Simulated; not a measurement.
# Mg2H2O3: one candidate structure, part 2 of 2

Where does Mg2H2O3 go from the start given, In2Co3S2 type (R-3m, No. 166)?

DFT PBE, scalar-relativistic, plane waves, PAW. The steps go on from the part before.

## Step 4: Full relaxation

input.yaml reads:

```yaml
crystal:
  lattice:
    - [2.4364826173, 1.406703895, 3.0188230036]
    - [-2.4364826173, 1.406703895, 3.0188230036]
    - [0.0, -2.8134077899, 3.0188230036]
  atoms:
    - { symbol: Mg, position: [0.0, 0.0, 0.0] }
    - { symbol: Mg, position: [0.5, 0.5, 0.5] }
    - { symbol: H, position: [0.2005850249, 0.2005850249, 0.2005850249] }
    - { symbol: H, position: [0.7994149751, 0.7994149751, 0.7994149751] }
    - { symbol: O, position: [0.5, 0.0, 0.0] }
    - { symbol: O, position: [0.0, 0.5, 0.0] }
    - { symbol: O, position: [0.0, 0.0, 0.5] }
basis:
  ecutwfc: 420
kpoints:
  mp_grid: { grid: [12, 12, 12] }
hamiltonian:
  xc: pbe
scf:
  occupations: { method: gaussian, width: 0.02 }
output:
  forces: true
  stress: true
  eigenvalues: true
relax:
  adjacent_minimum: "off"
  f_tol: 0.01
  max_steps: 80
  cell: { stress_tol: 0.05 }
```

Run with:

```
$ dft run input.yaml --threads 1 --pin off --max-ram 2560MiB --backend cpu --events-out ev --progress --plain --runs-dir out
```

Standard output, shortened:

```text
Warning: RAYON_NUM_THREADS=1 ignored (pool sized by the plan → 1); use --threads N
[...]
Pseudopotentials: kind: paw
Pseudopotential: Mg, paw, valence charge 10, recommended cutoff 420 eV (normal), Mg.paw
Pseudopotential: H, paw, valence charge 1, recommended cutoff 420 eV (normal), H.paw
Pseudopotential: O, paw, valence charge 6, recommended cutoff 420 eV (normal), O.paw
Functional definition: PBE
[...]
Crystal: 7 atoms, lattice volume = 62.080 Å³
Basis set: ecut = 420 eV, 1211 PW (Γ), exchange–correlation on 60×60×60 points (8 copies of the dense FFT grid, shifted against one another)
Bands: 27, of which v1, the nominal top of the filled ones, is band 20 counted from 1 (19 counted from 0)
Symmetry: 12 space group operations
Space group: R-3m (ITA 166), of the structure as read, at distance tolerance 4.0e-5 Å
k-points: 189 of 1728
[...]
  P = ⅓ Tr σ = 0.0138 GPa (0.138 kbar)
--- Band table (eV; the first three rows and the last of 189) ---
[... band rows left out ...]
[...]
--- Relaxed structure (2 steps of the walk, 2 accepted, 1 SCFs on fresh bases) ---
  F+E_penalty+E_count = -5581.76971441 eV   max|allowed force component| = 2.142e-3 eV/Å   (the final SCF, on the basis selected at the relaxed cell)
  cell:  # Å, volume = 62.0927 Å³
    - [2.437010702274195, 1.4070087849926682, 3.0181118406384186]
    - [-2.437010702274195, 1.4070087849926682, 3.0181118406384186]
    - [5.228983487133547e-34, -2.8140175699353485, 3.0181118406617227]
  atoms:
    - { symbol: Mg, position: [3.4327863610240336e-37, 3.4327863610240336e-37, 3.81479201843392e-37] }
    - { symbol: Mg, position: [0.5, 0.5, 0.49999999999999994] }
    - { symbol: H, position: [0.20062175432494908, 0.20062175432494908, 0.20062175432494903] }
    - { symbol: H, position: [0.7993782456750511, 0.7993782456750511, 0.7993782456750508] }
    - { symbol: O, position: [0.5, 0.0, 0.0] }
    - { symbol: O, position: [0.0, 0.5, 0.0] }
    - { symbol: O, position: [0.0, 0.0, 0.49999999999999994] }
```

It took 47 s on 1 thread of Arm Neoverse V1, shared host; peak memory 0.5 GiB.

Step by step:

```csv
step,energy from step 1 (eV/cell),largest force component (eV/Å),pressure (GPa),volume (Å³)
1,0.0000,0.0030,0.06,62.08
2,0.0000,0.0021,0.01,62.09
3,0.0000,0.0021,0.01,62.09
```

Step 1 is the start. Step 3 repeats the geometry before it on a plane-wave basis chosen anew for that cell, so its energy need not be comparable with the rows above.

Lengths and angles in the start's conventional setting:

|  | before | after | change |
| --- | --- | --- | --- |
| a (Å) | 4.873 | 4.874 | 0.0 % |
| b (Å) | 4.873 | 4.874 | 0.0 % |
| c (Å) | 9.056 | 9.054 | 0.0 % |
| volume (Å³/atom) | 8.87 | 8.87 | 0.0 % |
| shortest distance (Å) | 1.440 | 1.440 | 0.0 % |
| space group (0.01 Å) | R-3m | R-3m | same |

The run keeps the 12 symmetry operations of the start, so it could not have lowered the symmetry.

## Step 5: Results

The summary covers parts 1 to 2. Changes of volume or cell count from the first structure of part 1.

Formation energies count from the elements, computed with the same settings in runs not shown here.

```
                          quantity                                                                       value
               cell (conventional)  a = 4.874 Å, b = 4.874 Å, c = 9.054 Å, α = 90.00°, β = 90.00°, γ = 120.00°
                       space group                                                              R-3m (No. 166)
                            volume                                                                8.87 Å³/atom
                   gap on the mesh                                                                     0.34 eV
formation energy from the elements                                                              -1.074 eV/atom
```

In words: The space group stayed R-3m, and from the first guess the volume went from 8.73 to 8.87 Å³/atom. With -1.07 eV/atom it lies under the elements, which doesn't yet make it stable against other compounds of them.

The gaps are Kohn-Sham values of a semilocal functional, not quasiparticle or optical gaps. Such gaps usually fall short of the measured ones.
